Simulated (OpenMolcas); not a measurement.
# O: a chain of runs

Aim: a series of 9 runs (ROHF/def2-SVP, CASSCF(6,4)/def2-SVP, CASPT2(6,4)/def2-SVP, CASPT2[IPEA 0](6,4)/def2-SVP, SC-NEVPT2(6,4)/def2-SVP, PC-NEVPT2(6,4)/def2-SVP, MC-PDFT[tPBE](6,4)/def2-SVP, MC-PDFT[ftPBE](6,4)/def2-SVP, and more) of O. 

Program for the calculation: OpenMolcas 26.06.

### 1 The energy at ROHF/def2-SVP (run 1)

mol.xyz

```xyz
1

O      0.000000     0.000000     0.000000
```

step1.input

```
* O Hartree-Fock

&gateway
 baslib
 $CurrDir
 coord
 mol.xyz
 basis
 def2-SVP
 group
 NoSym

&seward

&scf
 uhf
 spin
 3
 prorbitals
 1 1

&rasscf
 fileorb
 $Project.UnaOrb
 spin
 3
 nactel
 2 0 0
 inactive
 3
 ras2
 2
 outorbitals
 Canonical
 orblisting
 Few
```

The basis set def2-SVP is read from a file made from the Basis Set Exchange's data (not shown).

Launch:

```bash
$ export MOLCAS_MEM=1860
$ pymolcas step1.input > step1.log
```

Standard output:

```text
--- Start Module: gateway ---

                                              &GATEWAY

                       available to each process: 1.9 GB of memory, 1 thread

 Basis Set     1 Label: O.DEF2-SVP
 Basis set is read from library:.
 basistype.tbl is not found

++    Symmetry information:
      ---------------------

                    Character Table for C1

                             E
                    a        1  x, y, xy, Rz, z, xz, Ry, yz, Rx, I
--

++    Basis set information:
      ----------------------

      Basis set label: O.DEF2-SVP.........

      Electronic valence basis set:
      ------------------
      Associated Effective Charge   8.000000 au
      Associated Actual Charge      8.000000 au
      Nuclear Model: Point charge

      Shell  nPrim  nBasis  Cartesian Spherical Contaminant
         s       7       3        X
         p       4       2        X
         d       1       1                 X
--

++    Molecular structure info:
      -------------------------

                    ************************************************
                    **** Cartesian Coordinates / bohr, angstrom ****
                    ************************************************

     Center  Label                x              y              z                     x              y              z
        1      O1               0.000000       0.000000       0.000000              0.000000       0.000000       0.000000
--

            Nuclear Potential Energy              0.00000000 au

--- Stop Module: gateway /rc=_RC_ALL_IS_WELL_ ---

--- Start Module: seward ---

                                              &SEWARD

                       available to each process: 1.9 GB of memory, 1 thread

               SEWARD will generate:
                  Multipole Moment integrals up to order  2
                  Kinetic Energy integrals
                  Nuclear Attraction integrals (point charge)
                  One-Electron Hamiltonian integrals
                  Velocity integrals
                  Orbital angular momentum around (  0.0000   0.0000   0.0000 )
                  Velocity quadrupole around (  0.0000   0.0000   0.0000 )
                  Two-Electron Repulsion integrals

                   Integrals are discarded if absolute value <: 1.00E-14
                   Integral cutoff threshold is set to       <: 1.00E-16

            Nuclear Potential Energy              0.00000000 au

      Basis set specifications :
      Symmetry species         a
      Basis functions           14

--- Stop Module: seward /rc=_RC_ALL_IS_WELL_ ---

--- Start Module: scf ---

                                                &SCF

                       available to each process: 1.9 GB of memory, 1 thread

++    Input section:
      --------------

      Header of the integral files:

      Cartesian coordinates in angstrom:
      -----------------------------------------------------
      No.  Label        X            Y            Z
      -----------------------------------------------------
       1   O1         0.00000000   0.00000000   0.00000000
      -----------------------------------------------------
      Nuclear repulsion energy =    0.00000000
--

++    Orbital specifications:
      -----------------------

      Symmetry species               1
                                     a
      Frozen orbitals                0
      Start temperature = 0.500
      End temperature   = 0.010
      Temperature Factor= 0.460
      Deleted orbitals               0
      Total number of orbitals      14
      Number of basis functions     14
--

      Molecular charge                           0.000

++    Optimization specifications:
      ----------------------------

      SCF Algorithm: Conventional USCF
      D(i)-D(i-1) density differences are used
      Number of density matrices in core                 5
      Maximum number of NDDO SCF iterations            400
      Maximum number of HF SCF iterations              400
      Threshold for SCF energy change             1.00E-09
      Threshold for density matrix                1.00E-04
      Threshold for Fock matrix                   1.50E-04
      Threshold for linear dependence             1.00E-09
      Threshold at which DIIS is turned on        1.50E-01
      Maximum depth in the DIIS procedure                5
      Maximum depth in the BFGS Hessian update          30
      Threshold at which QNR/C2DIIS is turned on  7.50E-02
      Threshold for Norm(delta) (QNR/C2DIIS)      1.00E-03
      All orbitals punched on: UHFORB
--

      Input vectors read from INPORB
      Orbital file label: *Guess orbitals

++ Convergence information
                               UHF SCF        iterations: Energy and convergence statistics

Iter     Tot. SCF        One-elec.       Two-elec.     Energy      Max Dij or  Max Fij      DNorm      TNorm      AccCon     Time
         Energy          Energy          Energy        Change      Delta Norm                                                in Sec.
   1   -74.228701830  -102.800017623    28.571315793   0.00E+00    6.73E-02*   1.03E-01*    3.41E+00   2.53E+01   None         0.
   2   -74.295675040  -102.550813366    28.255138325  -6.70E-02*   3.11E-02*   3.27E-02*    4.76E-01   2.52E+01   EDIIS        0.
   3   -74.504663801  -103.012085321    28.507421520  -2.09E-01*   1.14E-02*   2.26E-02*    2.98E-01   2.54E+01   EDIIS        0.
[... 10 lines of this table left out ...]
  14   -74.719476019  -103.156005921    28.436529902  -1.92E-03*   2.26E-02*   1.91E-02*    6.87E-02   2.54E+01   EDIIS        0.

       Fermi aufbau procedure completed!
      nOcc(alpha)=    5
      nOcc(beta) =    3

[... 8 lines left out ...]
       Convergence after  21 Iterations
[... 3 lines left out ...]
 *                                             SCF/KS-DFT Program, Final results                                             *
 *                                                       Final Results                                                       *
[... 68 lines left out ...]
      Title: Natural orbitals
[... 18 lines left out ...]
      Dipole Moment (debye):
[... 30 lines left out ...]
      Nuclear repulsion energy =    0.00000000
[... 40 lines left out ...]
      highest root included in the CI            1
      max. size of the explicit Hamiltonian      1
--

++    Optimization specifications:
      ----------------------------

      RASSCF algorithm: Conventional
      Maximum number of macro iterations       200
      Maximum number of SX iterations          100
      Threshold for RASSCF energy            1.000E-08
      Threshold for max MO rotation          1.000E-01
      Threshold for max BLB element          1.000E-04
      Level shift parameter                  5.000E-01
      Make Quasi-Newton update
--

      The MO-coefficients are taken from the file:
      step1.UnaOrb
      Title:UHF natural orbitals

      Total molecular charge    0.00

      ************************************************************************************************************************
      *                                            Wave function control section                                             *
      ************************************************************************************************************************

                                         RASSCF iterations: Energy and convergence statistics
                                         ----------------------------------------------------

          iter iter root      energy       change     param      element    value   shift minimum  type update hh:mm:ss
 Nr of preliminary CI iterations:   1
        1   1    5    1   -74.71501340    0.00E+00   3.17E-03    3   6 1  6.72E-03*  0.20   0.00    SX    NO    0:00:00
        2   1    5    1   -74.71506298   -4.96E-05* -5.82E-04    3   6 1  2.62E-03*  0.20   0.00    SX    NO    0:00:00
        3   1    5    1   -74.71506822   -5.25E-06*  3.20E-04    2   7 1  5.54E-04*  0.20   0.00    SX    NO    0:00:00
        4   1    4    1   -74.71506887   -6.46E-07*  9.13E-05    2   7 1  3.22E-04*  0.20   0.00    SX    NO    0:00:00
        5   1    4    1   -74.71506896   -8.80E-08*  5.43E-05    2   7 1  1.17E-04*  0.20   1.59    LS   YES    0:00:00
        6   1    4    1   -74.71506897   -1.42E-08* -1.07E-05    3   6 1 -4.46E-05   0.20   1.00    QN   YES    0:00:00
        7   1    4    1   -74.71506897   -8.87E-10  -2.98E-06    2   7 1  1.14E-05   0.20   1.00    QN   YES    0:00:00
      Convergence after  7 iterations
        8   1    4    1   -74.71506897   -7.17E-11  -2.98E-06    2   7 1  2.33E-06   0.20   1.00    QN   YES    0:00:00

      ************************************************************************************************************************
                                                      Wave function printout:
                       occupation of active orbitals, and spin coupling of open shells (u,d: Spin up or down)
      ************************************************************************************************************************

      Note: transformation to natural orbitals
      has been made, which may change the order of the CSFs.

      printout of CI-coefficients larger than  0.05 for root  1
      energy=     -74.715069
      conf/sym  11     Coeff  Weight
             1  uu   1.00000 1.00000

      Natural orbitals and occupation numbers for root  1
      sym 1:   1.000000   1.000000

      ************************************************************************************************************************
      *                                                    Final results                                                     *
      ************************************************************************************************************************

++    Final optimization conditions:
      ------------------------------

      Average CI energy                             -74.71506897
      RASSCF energy for state  1                    -74.71506897
      Super-CI energy                                -0.00000000
      RASSCF energy change                           -0.00000000
      Max change in MO coefficients               3.496E-06
      Max non-diagonal density matrix element    -2.983E-06
      Maximum BLB matrix element                  2.327E-06
      (orbital pair   2,   7 in symmetry   1)
      Norm of electronic gradient            2.953E-06
--

      Final state energy(ies):
      ------------------------

::    RASSCF root number  1 Total energy:    -74.71506897

++    Molecular orbitals:
      -------------------

      All orbitals are eigenfunctions of the PT2 Fock matrix

      Molecular orbitals for symmetry species 1: a

      Orbital                 1         2         3         4         5
      Energy           -20.6585   -1.2157   -0.5630   -0.2619   -0.2619

     1 O1     1s         0.9910   -0.3128   -0.0000   -0.0000    0.0000
[... 12 lines of this table left out ...]
    14 O1     3d2+       0.0000    0.0000   -0.0000    0.0000   -0.0000
--

      Von Neumann Entropy (Root   1) =  1.00000

      Mulliken population analysis for root number:  1
      -----------------------------------------------

++    Molecular charges:
      ------------------

      Mulliken charges per centre and basis function type
      ---------------------------------------------------

                O1
      1s       4.0000
      2px      1.0001
      2pz      1.9998
      2py      1.0001
      3d2+     0.0000
      3d1+     0.0000
      3d0      0.0000
      3d1-     0.0000
      3d2-     0.0000
      Total    8.0000

      N-E     -0.0000

      Total electronic charge=    8.000000

      Total            charge=   -0.000000
--

      Expectation values of various properties for root number:  1
      -----------------------------------------------------------

++    Molecular properties:
      ---------------------

      Charge (e):
                      =   -0.0000
      Dipole Moment (debye):
      Origin of the operator (angstrom)=    0.0000    0.0000    0.0000
                   X= -1.0276E-13               Y= -5.6360E-16               Z= -7.4636E-15           Total=  1.0304E-13
      Quadrupole Moment (debye*angstrom):
      Origin of the operator (angstrom)=    0.0000    0.0000    0.0000
                  XX= -4.5266E+00              XY= -1.0240E-04              XZ= -9.2941E-03              YY= -4.5267E+00
                  YZ= -1.2522E-02              ZZ= -5.6631E+00
      In traceless form (debye*angstrom)
                  XX=  5.6826E-01              XY= -1.5360E-04              XZ= -1.3941E-02              YY=  5.6816E-01
                  YZ= -1.8783E-02              ZZ= -1.1364E+00
--

      Mulliken spin population analysis for root number:  1
      ---------------------------------------------------

++    Molecular charges:
      ------------------

      Mulliken spin population per centre and basis function type
      ---------------------------------------------------

                O1
      1s       0.0000
      2px      0.9999
      2pz      0.0002
      2py      0.9999
      3d2+     0.0000
      3d1+     0.0000
      3d0      0.0000
      3d1-     0.0000
      3d2-     0.0000
      Total    2.0000

      Total electronic spin=    2.000000
--

      Canonical orbitals are written to the RASORB file
      Natural orbitals for root   1 are written to the RASORB.1 file
      Spin density orbitals for root   1 are written to the SPDORB.1 file

--- Stop Module: rasscf /rc=_RC_ALL_IS_WELL_ ---

.##################.
.# Happy landing! #.
.##################.

    Timing: Wall=2.94 User=2.34 System=0.49
```

It took 3.3 s on 1 thread of Intel Xeon Platinum 8259CL at 2.50GHz (Skylake/Cascade Lake), shared host; peak memory 0.37 GiB.

### 2 The O atom: a single-point energy at CASSCF(6,4)/def2-SVP (run 2)

mol.xyz is that of step 1.

step2.inp

```
>>> EXPORT MOLCAS_PRINT=2

&GATEWAY
  BasLib=$CurrDir
  Coord=mol.xyz
  Basis=def2-SVP
  Group=NoSym

&SEWARD

&RASSCF
  FileOrb=$CurrDir/step1.RasOrb
  Spin=3
  Nactel=6 0 0
  Inactive=1
  Ras2=4
  OrbListing=Few
```

The basis set def2-SVP is read from a file made from the Basis Set Exchange's data (not shown).

Run the same way, it converges to -74.71507 Eh (log not shown).

Runs 3 to 8 aren't shown in full; the table further down has their settings and results.

### 3 The O atom: the energy at MRCI(6,4)/def2-SVP (run 9)

mol.xyz is that of step 2.

step9.input

```
* O MRCI
>>> EXPORT MOLCAS_PRINT=2
&gateway
baslib
$CurrDir
coord
mol.xyz
basis
def2-SVP
group
NoSym
&seward
&rasscf
fileorb
$CurrDir/step2.RasOrb
spin
3
nactel
6 0 0
inactive
1
ras2
4
orblisting
Few
&motra
lumorb
frozen
1
&guga
electrons
6
spin
3
inactive
0
active
4
ciall
1
&mrci
sdci
```

The basis set def2-SVP is read from a file made from the Basis Set Exchange's data (not shown).

Run the same way, it converges to -74.83477 Eh (log not shown).

### 4 All runs side by side

```
run                         level   active rule  inactive  energy (Eh)  dipole moment (D) of the reference  wall time
  1                 ROHF/def2-SVP             –         –   -74.715069                                0.00      3.3 s
  2          CASSCF(6,4)/def2-SVP  full valence         1   -74.715069                                0.00      2.2 s
  3          CASPT2(6,4)/def2-SVP  full valence         1   -74.824947                                0.00      2.3 s
  4  CASPT2[IPEA 0](6,4)/def2-SVP  full valence         1   -74.828804                                0.00      2.4 s
  5       SC-NEVPT2(6,4)/def2-SVP  full valence         1   -74.812627                                0.00      2.3 s
  6       PC-NEVPT2(6,4)/def2-SVP  full valence         1   -74.812809                                0.00      2.3 s
  7   MC-PDFT[tPBE](6,4)/def2-SVP  full valence         1   -74.903914                                0.00      2.4 s
  8  MC-PDFT[ftPBE](6,4)/def2-SVP  full valence         1   -74.927988                                0.00      2.4 s
  9            MRCI(6,4)/def2-SVP  full valence         1   -74.834773                                0.00      2.4 s
```

### 5 Summary of results

```
                                     quantity         value
                  O atom, run 9: total energy  -74.83477 Eh
O atom, run 9: dipole moment (CASSCF density)        0.00 D
```

Below the ROHF energy at the same shape and in the same basis (def2-SVP): CASSCF(6,4) +0.0 mEh; CASPT2(6,4) -109.9 mEh; CASPT2[IPEA 0](6,4) -113.7 mEh; SC-NEVPT2(6,4) -97.6 mEh; PC-NEVPT2(6,4) -97.7 mEh; MRCI(6,4) -119.7 mEh. Active-space methods hold only the correlation inside their space unless a perturbation or CI step follows. All runs together took 22 s, the longest 3.3 s.
